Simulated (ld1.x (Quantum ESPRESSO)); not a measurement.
**Hg: generating and testing a PAW potential**

Do these settings give a usable potential? It is generated, then checked for transferability, scattering, ghosts and hardness.

The numbers are computed with ld1.x (Quantum ESPRESSO) 7.5 (PBE, scalar-relativistic, spin-unpolarised reference atom).

### Step 1. Settings

Typed settings, in words:

- element: mercury (Hg, Z = 80)
- type: PAW
- frozen core: [Kr] 4d10 4f14
- valence charge: 20
- reference configuration: 5s2 5p6 5d10 6s0 6p0 (charge +2)
- partial waves: 5s (bound): rcut 1.15, rcutus 1.25 bohr; 6s (bound, empty): rcut 1.15, rcutus 1.25 bohr; 5p (bound): rcut 1.35, rcutus 1.60 bohr; 6p (bound, empty): rcut 1.35, rcutus 1.60 bohr; 5d (bound): rcut 2.25, rcutus 2.35 bohr; 5d channel at 0.2 Ry: rcut 2.25, rcutus 2.35 bohr
- local potential: all-electron potential smoothed inside 1.65 bohr (lloc = -1)
- core correction: not asked for
- augmentation charge: BESSEL, radius 1.20 bohr

### Step 2. The generation run

Hg.in

```
 &input
   title='Hg', zed=80., rel=1, dft='PBE', iswitch=3,
   config='[Xe] 4f14 5d10 6s0 6p0',
   nld=3, rlderiv=2.55, eminld=-12.0, emaxld=5.0, deld=0.04
 /
 &inputp
   pseudotype=3, lpaw=.true., tm=.true., lloc=-1, rcloc=1.65,
   nlcc=.false.,
   which_augfun='BESSEL', rmatch_augfun=1.20,
   file_pseudopw='Hg.UPF', file_wfcaegen='ae.wfc', file_wfcncgen='nc.wfc', file_beta='beta', file_chi='chi', file_wfcusgen='us.wfc'
 /
6
5S  1  0   2.00   0.00  1.15  1.25  0.0
6S  2  0   0.00   0.00  1.15  1.25  0.0
5P  2  1   6.00   0.00  1.35  1.60  0.0
6P  3  1   0.00   0.00  1.35  1.60  0.0
5D  3  2  10.00   0.00  2.25  2.35  0.0
5D  3  2   0.00   0.20  2.25  2.35  0.0
 &test
   configts(1)='5s2 5p6 5d10 6s0 6p0'
 /
```

On the command line:

```sh
$ ld1.x < Hg.in > Hg.out
```

Output in Hg.out (without the banner and most projector matrices):

```text
     Program LD1 v.7.5
     --------------------------- All-electron run ----------------------------

     Hg
     scalar relativistic calculation

     atomic number is 80.00
     dft =PBE   lsd =0 sic =0 latt =0  beta=0.20 tr2=1.0E-14
     Exchange-correlation= PBE
                           (   1   4   3   4   0   0   0)
     mesh =1279 r(mesh) =  98.78773 a.u. xmin = -7.00 dx = 0.01250
     1 Ry =  13.60569312 eV, c = 137.03599908

     n l     nl                  e(Ry)          e(Ha)          e(eV)
     1 0     1S 1( 2.00)     -6115.6373     -3057.8186    -83207.4839
     2 0     2S 1( 2.00)     -1085.0216      -542.5108    -14762.4715
     2 1     2P 1( 6.00)      -935.6492      -467.8246    -12730.1557
     3 0     3S 1( 2.00)      -258.5526      -129.2763     -3517.7875
     3 1     3P 1( 6.00)      -215.4060      -107.7030     -2930.7485
     4 0     4S 1( 2.00)       -57.9487       -28.9743      -788.4316
     4 1     4P 1( 6.00)       -43.8064       -21.9032      -596.0158
     3 2     3D 1(10.00)      -170.0656       -85.0328     -2313.8602
     5 0     5S 1( 2.00)       -10.0987        -5.0493      -137.3991
     5 1     5P 1( 6.00)        -6.3051        -3.1525       -85.7851
     4 2     4D 1(10.00)       -27.0411       -13.5205      -367.9128
     4 3     4F 1(14.00)        -8.4565        -4.2283      -115.0566
     5 2     5D 1(10.00)        -2.1154        -1.0577       -28.7815
     6 0     6S 1( 0.00)        -1.7168        -0.8584       -23.3588
     6 1     6P 1( 0.00)        -1.0919        -0.5460       -14.8567

     final scf error:  9.4E-15 reached in  27 iterations

     Etot =  -39243.252559 Ry,  -19621.626280 Ha, -533931.651472 eV

     Ekin =   44066.822497 Ry,   22033.411248 Ha,  599559.663798 eV
     Encl =  -97669.980402 Ry,  -48834.990201 Ha,-1328867.780678 eV
     Eh   =   15099.549050 Ry,    7549.774525 Ha,  205439.830669 eV
     Exc  =    -739.643704 Ry,    -369.821852 Ha,  -10063.365261 eV

     normalization and overlap integrals

     s(1S/1S) =  1.000000  <r> =   0.0166  <r2> =    0.0004  r(max) =   0.0102
     s(2S/2S) =  1.000000  <r> =   0.0699  <r2> =    0.0058  r(max) =   0.0589
     s(2P/2P) =  1.000000  <r> =   0.0633  <r2> =    0.0049  r(max) =   0.0488
     s(3S/3S) =  1.000000  <r> =   0.1806  <r2> =    0.0373  r(max) =   0.1662
     s(3P/3P) =  1.000000  <r> =   0.1821  <r2> =    0.0385  r(max) =   0.1662
     s(4S/4S) =  1.000000  <r> =   0.3992  <r2> =    0.1798  r(max) =   0.3746
     s(4P/4P) =  1.000000  <r> =   0.4254  <r2> =    0.2057  r(max) =   0.3938
     s(3D/3D) =  1.000000  <r> =   0.1650  <r2> =    0.0319  r(max) =   0.1361
     s(5S/5S) =  1.000000  <r> =   0.9019  <r2> =    0.9123  r(max) =   0.8232
     s(5P/5P) =  1.000000  <r> =   1.0394  <r2> =    1.2208  r(max) =   0.9328
     s(4D/4D) =  1.000000  <r> =   0.4489  <r2> =    0.2327  r(max) =   0.4037
     s(4F/4F) =  1.000000  <r> =   0.4826  <r2> =    0.2811  r(max) =   0.3653
     s(5D/5D) =  1.000000  <r> =   1.4416  <r2> =    2.4321  r(max) =   1.1537
     s(6S/6S) =  1.000000  <r> =   2.3769  <r2> =    6.3470  r(max) =   2.0761
     s(6P/6P) =  1.000000  <r> =   3.0440  <r2> =   10.4218  r(max) =   2.6657

     ------------------------ End of All-electron run ------------------------

     --------------------- Generating PAW atomic setup --------------------

      Generating local potential from pseudized AE potential:
      Matching radius rcloc =   1.6500

      Local pseudo, rcloc= 1.637 Estimated cut-off energy=     8.98 Ry

      Computing core charge for PAW:

       r > 0.72 : true rho core
       r < 0.72 : rho core = a sin(br)/r    a=  57.63  b=   3.74

      Integrated core pseudo-charge :  14.53
      Wfc-us  5S rcutus= 1.244  Estimated cut-off energy=    34.47 Ry
      Wfc-us  6S rcutus= 1.244  Estimated cut-off energy=    65.00 Ry
      Wfc-us  5P rcutus= 1.597  Estimated cut-off energy=    33.62 Ry
      Wfc-us  6P rcutus= 1.597  Estimated cut-off energy=    61.80 Ry
      Wfc-us  5D rcutus= 2.323  Estimated cut-off energy=    22.33 Ry
      Wfc-us  5D rcutus= 2.323  Estimated cut-off energy=    18.25 Ry

     Required augmentation: BESSEL   radius:    1.200000
     Suggested rho cutoff for augmentation:  67.50 Ry

     Estimated PAW energy =-1009.136756 Ryd

     The PAW screened D coefficients
    12.67769     4.46659     0.00000     0.00000     0.00000     0.00000
     4.46659     1.57034     0.00000     0.00000     0.00000     0.00000
     0.00000     0.00000    -0.20713     1.24548     0.00000     0.00000
     0.00000     0.00000     1.24548     0.43581     0.00000     0.00000
     0.00000     0.00000     0.00000     0.00000    -1.26344    -0.52521
     0.00000     0.00000     0.00000     0.00000    -0.52521     0.09428

     The PAW descreened D coefficients (US)
     1.37651     0.41987     0.00000     0.00000     0.00000     0.00000
     0.41987     0.12368     0.00000     0.00000     0.00000     0.00000
     0.00000     0.00000     1.53230    -1.54075     0.00000     0.00000
     0.00000     0.00000    -1.54075    -2.07150     0.00000     0.00000
     0.00000     0.00000     0.00000     0.00000     9.54706     6.84294
     0.00000     0.00000     0.00000     0.00000     6.84294     3.87841

     ------------------- End of pseudopotential generation -------------------

     [... the all-electron block is printed once more ...]


     Computing logarithmic derivative in   2.55166
     Computing logarithmic derivative in   2.55166
     Computing the partial wave expansion
     R is outside the sphere for l=    0 j= 0.00
     R is outside the sphere for l=    0 j= 0.00
     R is outside the sphere for l=    1 j= 0.00
     R is outside the sphere for l=    1 j= 0.00
     R is outside the sphere for l=    2 j= 0.00
     R is outside the sphere for l=    2 j= 0.00

     ---------------------- Testing the pseudopotential ----------------------

     Hg
     scalar relativistic calculation

     atomic number is 80.00   valence charge is 20.00
     dft = SLA  PW   PBX  PBC   lsd =0 sic =0 latt =0  beta=0.20 tr2=1.0E-14
     mesh =1279 r(mesh) =  98.78773 xmin = -7.00 dx = 0.01250

     n l     nl             e AE (Ry)        e PS (Ry)    De AE-PS (Ry)
     1 0     5S   1( 2.00)      -10.09865      -10.09865       -0.00000
     2 1     5P   1( 6.00)       -6.30509       -6.30509       -0.00000
     3 2     5D   1(10.00)       -2.11540       -2.11540        0.00000
     2 0     6S   1( 0.00)       -1.71684       -1.71677       -0.00007
     3 1     6P   1( 0.00)       -1.09195       -1.09194       -0.00001

     eps = 3.9E-17  iter =  6

     Etot =  -39243.252559 Ry,  -19621.626280 Ha, -533931.651472 eV
     Etotps = -1009.136738 Ry,    -504.568369 Ha,  -13730.004773 eV

     Ekin =     510.018802 Ry,     255.009401 Ha,    6939.159310 eV
     Encl =   -1015.639824 Ry,    -507.819912 Ha,  -13818.483765 eV
     Ehrt =     236.127983 Ry,     118.063992 Ha,    3212.684879 eV
     Ecxc =    -739.643700 Ry,    -369.821850 Ha,  -10063.365197 eV

     ---------------------- End of pseudopotential test ----------------------
```

Wall time 2.5 s (1 thread of Neoverse-V2, shared host). This counts the later configuration tests of the new file too.

Partial waves on a coarse radial grid (AE all-electron, PS pseudo):

```
r (bohr)    5d AE   5d PS
   0.118   0.2900  0.0013
   0.235  -0.2210  0.0102
   0.353  -0.4474  0.0333
   0.470  -0.2333  0.0742
   0.588   0.1273  0.1349
   0.705   0.4531  0.2122
   0.822   0.6900  0.3017
   0.940   0.8362  0.3973
   1.058   0.9068  0.4898
   1.175   0.9227  0.5702
   1.292   0.9028  0.6327
   1.410   0.8600  0.6726
   1.528   0.8042  0.6874
   1.645   0.7427  0.6785
   1.763   0.6787  0.6492
   1.880   0.6160  0.6056
   1.998   0.5553  0.5531
   2.115   0.4986  0.4986
   2.232   0.4460  0.4460
   2.350   0.3972  0.3972
   2.468   0.3528  0.3528
   2.585   0.3130  0.3130
   2.702   0.2771  0.2771
   2.820   0.2446  0.2446
   2.938   0.2156  0.2156
   3.055   0.1899  0.1899
```

### Step 3. Testing the new file in other configurations

Hg.test.in

```
 &input
   title='Hg', zed=80., rel=1, dft='PBE', iswitch=2,
   config='[Xe] 4f14 5d10 6s0 6p0'
 /
 &test
   file_pseudo='Hg.UPF', nconf=8,
   configts(1)='5s2 5p6 5d10 6s0 6p0',
   configts(2)='5s2 5p6 5d10 6s2 6p0',
   configts(3)='5s2 5p6 5d10 6s1 6p0',
   configts(4)='5s2 5p6 5d9 6s0 6p0',
   configts(5)='5s2 5p6 5d10 6s0 6p2',
   configts(6)='5s2 5p6 5d10 6s1.5 6p0',
   configts(7)='5s2 5p6 5d9 6s2 6p1',
   configts(8)='5s2 5p6 5d9 6s2 6p0'
 /
```

On the command line:

```sh
$ ld1.x < Hg.test.in > Hg.test.out
```

Hg.test.out, the pseudopotential blocks, each with the warnings that came before it:

```text
     ---------------------- Testing the pseudopotential ----------------------

     Hg
     scalar relativistic calculation

     atomic number is 80.00   valence charge is 20.00
     dft =SLA  PW   PBX  PBC   lsd =0 sic =0 latt =0  beta=0.20 tr2=1.0E-14
     mesh =1279 r(mesh) =  98.78773 xmin = -7.00 dx = 0.01250

     n l     nl             e AE (Ry)        e PS (Ry)    De AE-PS (Ry)
     1 0     5S   1( 2.00)      -10.09865      -10.09865       -0.00000
     2 1     5P   1( 6.00)       -6.30509       -6.30509       -0.00000
     3 2     5D   1(10.00)       -2.11540       -2.11540        0.00000
     2 0     6S   1( 0.00)       -1.71684       -1.71677       -0.00007
     3 1     6P   1( 0.00)       -1.09195       -1.09194       -0.00001

     eps = 3.9E-17  iter =  6

     Etot =  -39243.252559 Ry,  -19621.626280 Ha, -533931.651472 eV
     Etotps = -1009.136738 Ry,    -504.568369 Ha,  -13730.004773 eV

     Ekin =     510.018802 Ry,     255.009401 Ha,    6939.159310 eV
     Encl =   -1015.639824 Ry,    -507.819912 Ha,  -13818.483765 eV
     Ehrt =     236.127983 Ry,     118.063992 Ha,    3212.684879 eV
     Ecxc =    -739.643700 Ry,    -369.821850 Ha,  -10063.365197 eV

     ---------------------- End of pseudopotential test ----------------------

     Warning: n=1, l=0 expected 0 nodes, found 1
     Warning: n=2, l=0 expected 1 nodes, found 3
     Warning: n=2, l=1 expected 0 nodes, found 1
     ---------------------- Testing the pseudopotential ----------------------

     Hg
     [...]
     n l     nl             e AE (Ry)        e PS (Ry)    De AE-PS (Ry)
     1 0     5S   1( 2.00)       -8.68619       -8.66100       -0.02519  !
     2 1     5P   1( 6.00)       -4.88878       -4.86684       -0.02194  !
     3 2     5D   1(10.00)       -0.72470       -0.73025        0.00555  !
     2 0     6S   1( 2.00)       -0.50100       -0.49802       -0.00298
     3 1     6P   1( 0.00)       -0.07687       -0.07680       -0.00008

     eps = 7.1E-15  iter = 46

     Etot =  -39245.432733 Ry,  -19622.716367 Ha, -533961.314251 eV
     Etotps = -1011.314065 Ry,    -505.657033 Ha,  -13759.628825 eV
     dEtot_ae =      -2.180174 Ry
     dEtot_ps =      -2.177328 Ry,   Delta E=      -0.002846 Ry

     [...]
     ---------------------- End of pseudopotential test ----------------------

     ---------------------- Testing the pseudopotential ----------------------

     Hg
     [...]
     n l     nl             e AE (Ry)        e PS (Ry)    De AE-PS (Ry)
     1 0     5S   1( 2.00)       -9.35320       -9.34011       -0.01309  !
     2 1     5P   1( 6.00)       -5.55824       -5.54858       -0.00966  !
     3 2     5D   1(10.00)       -1.38485       -1.38631        0.00146
     2 0     6S   1( 1.00)       -1.08135       -1.07948       -0.00188
     3 1     6P   1( 0.00)       -0.54743       -0.54700       -0.00043

     eps = 1.1E-15  iter = 47

     Etot =  -39244.647215 Ry,  -19622.323607 Ha, -533950.626722 eV
     Etotps = -1010.530890 Ry,    -505.265445 Ha,  -13748.973177 eV
     dEtot_ae =      -1.394655 Ry
     dEtot_ps =      -1.394152 Ry,   Delta E=      -0.000503 Ry

     [...]
     ---------------------- End of pseudopotential test ----------------------

     ---------------------- Testing the pseudopotential ----------------------

     Hg
     [...]
     n l     nl             e AE (Ry)        e PS (Ry)    De AE-PS (Ry)
     1 0     5S   1( 2.00)      -11.20317      -11.20343        0.00026
     2 1     5P   1( 6.00)       -7.39022       -7.38945       -0.00077
     3 2     5D   1( 9.00)       -3.12207       -3.12429        0.00222
     2 0     6S   1( 0.00)       -2.51028       -2.50987       -0.00041
     3 1     6P   1( 0.00)       -1.77067       -1.77235        0.00168

     eps = 3.5E-15  iter = 23

     Etot =  -39240.641436 Ry,  -19620.320718 Ha, -533896.125329 eV
     Etotps = -1006.524135 Ry,    -503.262068 Ha,  -13694.458505 eV
     dEtot_ae =       2.611123 Ry
     dEtot_ps =       2.612603 Ry,   Delta E=      -0.001479 Ry

     [...]
     ---------------------- End of pseudopotential test ----------------------

     ---------------------- Testing the pseudopotential ----------------------

     Hg
     [...]
     n l     nl             e AE (Ry)        e PS (Ry)    De AE-PS (Ry)
     1 0     5S   1( 2.00)       -8.99164       -8.98613       -0.00552  !
     2 1     5P   1( 6.00)       -5.19620       -5.19029       -0.00590  !
     3 2     5D   1(10.00)       -1.01557       -1.01733        0.00176
     2 0     6S   1( 0.00)       -0.70677       -0.70645       -0.00032
     3 1     6P   1( 2.00)       -0.21092       -0.21089       -0.00003

     eps = 8.1E-15  iter = 20

     Etot =  -39244.508455 Ry,  -19622.254227 Ha, -533948.738796 eV
     Etotps = -1010.392864 Ry,    -505.196432 Ha,  -13747.095241 eV
     dEtot_ae =      -1.255895 Ry
     dEtot_ps =      -1.256126 Ry,   Delta E=       0.000231 Ry

     [...]
     ---------------------- End of pseudopotential test ----------------------

     Warning: n=3, l=2 expected 0 nodes, found 1
     ---------------------- Testing the pseudopotential ----------------------

     Hg
     [...]
     n l     nl             e AE (Ry)        e PS (Ry)    De AE-PS (Ry)
     1 0     5S   1( 2.00)       -9.00864       -8.98927       -0.01937  !
     2 1     5P   1( 6.00)       -5.21253       -5.19671       -0.01583  !
     3 2     5D   1(10.00)       -1.04467       -1.04796        0.00330
     2 0     6S   1( 1.50)       -0.78314       -0.78048       -0.00266
     3 1     6P   1( 0.00)       -0.29976       -0.29932       -0.00044

     eps = 3.5E-15  iter = 36

     Etot =  -39245.112551 Ry,  -19622.556276 Ha, -533956.957948 eV
     Etotps = -1010.995221 Ry,    -505.497610 Ha,  -13755.290723 eV
     dEtot_ae =      -1.859992 Ry
     dEtot_ps =      -1.858483 Ry,   Delta E=      -0.001509 Ry

     [...]
     ---------------------- End of pseudopotential test ----------------------

     ---------------------- Testing the pseudopotential ----------------------

     Hg
     [...]
     n l     nl             e AE (Ry)        e PS (Ry)    De AE-PS (Ry)
     1 0     5S   1( 2.00)       -9.09030       -8.98808       -0.10222  !
     2 1     5P   1( 6.00)       -5.27771       -5.22153       -0.05618  !
     3 2     5D   1( 9.00)       -1.05159       -1.05617        0.00458
     2 0     6S   1( 2.00)       -0.68137       -0.67579       -0.00558  !
     3 1     6P   1( 1.00)       -0.17516       -0.17471       -0.00046

     eps = 7.6E-15  iter = 38

     Etot =  -39244.670417 Ry,  -19622.335208 Ha, -533950.942405 eV
     Etotps = -1010.565542 Ry,    -505.282771 Ha,  -13749.444644 eV
     dEtot_ae =      -1.417857 Ry
     dEtot_ps =      -1.428804 Ry,   Delta E=       0.010947 Ry

     [...]
     ---------------------- End of pseudopotential test ----------------------

     ---------------------- Testing the pseudopotential ----------------------

     Hg
     [...]
     n l     nl             e AE (Ry)        e PS (Ry)    De AE-PS (Ry)
     1 0     5S   1( 2.00)       -9.61643       -9.50932       -0.10711  !
     2 1     5P   1( 6.00)       -5.80468       -5.74719       -0.05749  !
     3 2     5D   1( 9.00)       -1.57662       -1.58173        0.00512  !
     2 0     6S   1( 2.00)       -1.16965       -1.16193       -0.00771  !
     3 1     6P   1( 0.00)       -0.59671       -0.59578       -0.00093

     eps = 4.6E-15  iter = 33

     Etot =  -39244.292394 Ry,  -19622.146197 Ha, -533945.799144 eV
     Etotps = -1010.188084 Ry,    -505.094042 Ha,  -13744.309070 eV
     dEtot_ae =      -1.039835 Ry
     dEtot_ps =      -1.051346 Ry,   Delta E=       0.011512 Ry

     [...]
     ---------------------- End of pseudopotential test ----------------------
```

The tests as a table, with energies relative to 5s2 5p6 5d10 6s0 6p0. A star marks tests that logged a warning.

```tsv
valence configuration	charge	ΔE all-electron (eV)	error AE − PS (meV)
5s2 5p6 5d10 6s2 6p0 *	0	-29.663	-39
5s2 5p6 5d10 6s1 6p0	+1	-18.975	-6.8
5s2 5p6 5d9 6s0 6p0	+3	35.526	-20
5s2 5p6 5d10 6s0 6p2	0	-17.087	+3.1
5s2 5p6 5d10 6s1.5 6p0 *	+0.5	-25.306	-21
5s2 5p6 5d9 6s2 6p1	0	-19.291	+149
5s2 5p6 5d9 6s2 6p0	+1	-14.148	+157
```

### Step 4. Does it scatter like the atom?

Taken from the files of the generation run. The phase is arctan(r·u′/u) with u = r·R, unwrapped, with energies in Ry. A pole is an energy at which the radial function vanishes at the test radius. The pseudo phase is shifted by a multiple of π to meet the all-electron one at the reference energy. Levels narrower than the energy grid can be missing from the poles. Left out: s, p, where the overlap operator is not positive , so their phases aren't trusted. The last column is the largest difference on the grid between −1 and +1 Ry.

```tsv
channel	radius (bohr)	reference (Ry)	poles AE	poles PS	window around the reference with phases within 0.05 rad (Ry)	largest difference near zero (rad)
d	2.55	-2.12	-1.84, 4.88	-1.84, 3.84	below 1.3	0.016
```

Phases (rad) along the scan:

```
E (Ry)    d AE    d PS
-12.00   1.451   1.451
-11.52   1.449   1.448
-11.04   1.446   1.445
-10.56   1.442   1.442
-10.08   1.439   1.439
 -9.60   1.435   1.435
 -9.12   1.431   1.431
 -8.64   1.427   1.426
 -8.16   1.421   1.421
 -7.68   1.416   1.415
 -7.20   1.410   1.409
 -6.72   1.402   1.402
 -6.24   1.394   1.393
 -5.76   1.384   1.383
 -5.28   1.372   1.371
 -4.80   1.358   1.357
 -4.32   1.338   1.337
 -3.84   1.311   1.309
 -3.36   1.266   1.264
 -2.88   1.167   1.165
 -2.40   0.562   0.557
 -1.92  -1.513  -1.513
 -1.44  -1.715  -1.716
 -0.96  -1.806  -1.807
 -0.48  -1.892  -1.892
  0.00  -2.010  -2.010
  0.48  -2.224  -2.225
  0.96  -2.724  -2.740
  1.44  -3.627  -3.682
  1.92  -4.177  -4.229
  2.40  -4.406  -4.454
  2.88  -4.521  -4.572
  3.36  -4.592  -4.650
  3.84  -4.640  -4.713
  4.32  -4.677  -4.774
  4.80  -4.708  -4.850
```

### Step 5. Plane-wave convergence, by spherical Bessel functions

A separate test, outside the generator: the pseudo-atom's Hamiltonian at the reference potential is diagonalised in spherical Bessel functions j_l(qr) that vanish at 20 bohr, with q² up to the cutoff.

No cutoffs are read. The overlap operator is not positive in s, p (lowest eigenvalue -30.248), so the test is not defined there. The ghost test is not conclusive.

### Step 6. Outcome

| quantity | value |
| --- | --- |
| cutoffs | not determined |
| bound ghosts | not determined |
| largest test error (AE − PS) | +157 meV, for 5s2 5p6 5d9 6s2 6p0 |
| largest phase difference near zero energy, channels read | 0.016 rad |
| lowest eigenvalue of the overlap (Bessel basis) | -30.248 (s) |

**Reading.** The overlap operator is not positive definite in s, p, so a plane-wave run would break down once the basis is large enough. By total energies transferability is poor: the largest error is 157 meV on 14.1 eV, for 5s2 5p6 5d9 6s2 6p0. No cutoffs are read. Ghosts could not be judged. Near zero energy the phases of the channels with partial waves that could be evaluated agree within 0.016 rad. 
